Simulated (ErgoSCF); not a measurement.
# ZrO2 (zirconia) at USVWN3(Ergo)/3-21G

Aim: the vertical singlet–triplet gap of ZrO2 (zirconia) at USVWN3(Ergo)/3-21G, from 2 runs. 

Program for the calculation: ErgoSCF 3.8.

4 further runs of the same task are left out: 2 that didn't finish, 2 set aside as unsound or not needed.

**1. The molecule**

The species is ZrO2 (3 atoms), meant as a singlet with charge 0. SMILES: `[O]=[Zr]=[O]`. The shape is that of a PBE0-D4/def2-TZVP optimisation.

Bond lengths: O1–Zr2 1.761 Å, Zr2–O3 1.761 Å. Angles: O1–Zr2–O3 107.9°.

**2. The energy at USVWN3(Ergo)/3-21G**

File input.xyz:

```xyz
3

O      0.654500     1.252500     0.388400
Zr     0.348500    -0.481700     0.351800
O     -1.003000    -0.770800    -0.740100
```

The basis set 3-21G is read from a file made from the Basis Set Exchange's data (not shown).

Started as:

```
$ ergo -m input.xyz -e 'set_nthreads(1)' -e 'tmpdir = "."' -e 'scf.output_mulliken_pop = 1' -e 'basis = "3-21G"' -e 'scf.starting_guess_disturbance = 0.1' -e 'scf.max_number_of_iterations = 100' -e 'scf.force_unrestricted = 1' -e 'run "SVWN3"'
```

The program printed, shortened:

```text
[...]
INDF Weighted mixed functional:
[...]
INSC Energy   1 =      -2470.58530863734
[...]
INDE PURIFICATION CONVERGED after 42 iterations
[...]
INDE PURIFICATION CONVERGED after 42 iterations
[...]
INDE PURIFICATION CONVERGED after 41 iterations
[...]
INDE E(LUMO) - E(HOMO) <=          0.07956188155 =          2.16498909967 eV
[...]
INSC Energy  68 =      -3669.87086507009  ( diff      0.000000000006366 )
[...]
RESC CONVERGED after  68 iterations.
RESC FINAL ENERGY:      -3669.87086507009
RESC FINAL <S2> =          0.00000000002
[...]
INSC SCF: dipole_moment_x [atomic units] =       1.24555844
INSC SCF: dipole_moment_y [atomic units] =      -1.72164037
INSC SCF: dipole_moment_z [atomic units] =       1.25723565
[...]
```

Run time: 70 s. Hardware: 1 thread of Intel Xeon at 2.50GHz (Skylake/Cascade Lake), shared host; peak memory 0.27 GiB.

**3. The triplet**

File geom.xyz:

```xyz
3

O      0.654500     1.252500     0.388400
Zr     0.348500    -0.481700     0.351800
O     -1.003000    -0.770800    -0.740100
```

The basis set 3-21G is read from a file made from the Basis Set Exchange's data (not shown).

Started as:

```
$ ergo -m geom.xyz -e 'set_nthreads(1)' -e 'scf.starting_guess_disturbance = 0.1' -e 'spin_polarization = 2' -e 'scf.output_mulliken_pop = 1' -e 'basis = "3-21G"' -e 'scf.max_number_of_iterations = 100' -e 'tmpdir = "."' -e 'run "SVWN3"'
```

The program printed, shortened:

```text
[...]
INDF Weighted mixed functional:
[...]
INSC Energy   1 =      -2470.59660132185
[...]
INDE PURIFICATION CONVERGED after 40 iterations
[...]
INDE PURIFICATION CONVERGED after 33 iterations
[...]
INDE PURIFICATION CONVERGED after 45 iterations
[...]
INDE E(LUMO) - E(HOMO) <=          0.02975455133 =          0.80966259264 eV
[...]
INSC Energy  64 =      -3669.78840358255  ( diff      0.000000000007276 )
[...]
RESC CONVERGED after  64 iterations.
RESC FINAL ENERGY:      -3669.78840358255
RESC FINAL <S2> =          2.00442351982
[...]
INSC SCF: dipole_moment_x [atomic units] =       0.44887722
INSC SCF: dipole_moment_y [atomic units] =      -0.62044567
INSC SCF: dipole_moment_z [atomic units] =       0.45308616
[...]
```

Wall time 65 s (1 thread of Intel Xeon at 2.50GHz (Skylake/Cascade Lake), shared host); peak memory 0.27 GiB.

**4. Summary of results**

Level: USVWN3(Ergo)/3-21G.

```
                                        quantity           value
                           singlet: total energy  -3669.87087 Eh
                          singlet: dipole moment          6.28 D
                           triplet: total energy  -3669.78840 Eh
                          triplet: dipole moment          2.26 D
                                   triplet: ⟨S²⟩           2.004
vertical energy of the triplet above the singlet        2.244 eV
```

At this shape the triplet lies 2.24 eV (217 kJ/mol) above the singlet. Mulliken charges (singlet) run from -0.40 on O1 to +0.81 on Zr2. Relativity is left out (singlet) although the molecule holds a heavy atom. Relativity is left out (triplet) although the molecule holds a heavy atom.
